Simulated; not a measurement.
# CH5BF2O: the cost of one run

Method: PBE0-D4, def2-SVP first, then def2-TZVP; program: unnamed code, Gaussian basis.

152 further runs of the same task are left out: 152 set aside as unsound or not needed.

### 1 The starting structure

The guess: 10 atoms, charge 0, spin multiplicity 1.

Atoms are counted from 1 here; the program's logs count them from 0.

Bond lengths: B1–O2 1.551 Å, B1–F3 1.346 Å, B1–F4 1.358 Å, B1–C6 1.780 Å, O2–H7 0.962 Å, C6–H8 1.090 Å, C6–H9 1.091 Å, C6–H10 1.092 Å. Angles: O2–B1–F3 112.1°, O2–B1–F4 110.0°, O2–B1–C6 97.6°, F3–B1–F4 113.4°, F3–B1–C6 113.0°, F4–B1–C6 109.7°, B1–O2–H7 113.2°, B1–C6–H8 118.0°, B1–C6–H9 119.9°, B1–C6–H10 94.4°, H8–C6–H9 111.4°, H8–C6–H10 104.8°, H9–C6–H10 104.4°.

As a file:

| atom | x (Å) | y (Å) | z (Å) |
| --- | --- | --- | --- |
| B1 | -0.3994 | -0.0441 | -0.6837 |
| O2 | 0.7892 | 0.9026 | -0.9959 |
| F3 | -0.4538 | -1.0855 | -1.5349 |
| F4 | -1.5552 | 0.6669 | -0.6250 |
| H5 | 0.7346 | 0.4438 | 0.2082 |
| C6 | 0.0985 | -0.5144 | 0.9595 |
| H7 | 0.5122 | 1.7811 | -1.2726 |
| H8 | -0.1067 | 0.1802 | 1.7744 |
| H9 | 1.0427 | -1.0385 | 1.1115 |
| H10 | -0.6621 | -1.2920 | 1.0585 |

Distances that are to change: B1–C6 1.78 Å, O2–H5 1.29 Å, B1–O2 1.55 Å, H5–C6 1.37 Å.

### 2 Relaxing the guess with the reacting distances held

Input file hold/in.yaml:

```yaml
crystal:
  periodic: [false, false, false]
  atoms:
    - {symbol: B, position_ang: [-0.399400, -0.044100, -0.683700]}
    - {symbol: O, position_ang: [0.789200, 0.902600, -0.995900]}
    - {symbol: F, position_ang: [-0.453800, -1.085500, -1.534900]}
    - {symbol: F, position_ang: [-1.555200, 0.666900, -0.625000]}
    - {symbol: H, position_ang: [0.734600, 0.443800, 0.208200]}
    - {symbol: C, position_ang: [0.098500, -0.514400, 0.959500]}
    - {symbol: H, position_ang: [0.512200, 1.781100, -1.272600]}
    - {symbol: H, position_ang: [-0.106700, 0.180200, 1.774400]}
    - {symbol: H, position_ang: [1.042700, -1.038500, 1.111500]}
    - {symbol: H, position_ang: [-0.662100, -1.292000, 1.058500]}
basis:
  gaussian: {orbitals: def2-SVP}
hamiltonian: {xc: pbe0, dispersion: d4}
relax: {f_tol: 0.04, max_steps: 150, escape_saddle: false, constraints: [{distance: [0, 5]}, {distance: [1, 4]}, {distance: [0, 1]}, {distance: [4, 5]}]}
```

Run with:

```console
dft run in.yaml --threads 4 --pin off --events-out ev --progress --plain --max-ram 9574MiB
```

**Question.** How long does this run take on 4 threads of Arm Neoverse V1, shared host?

About 12 s.
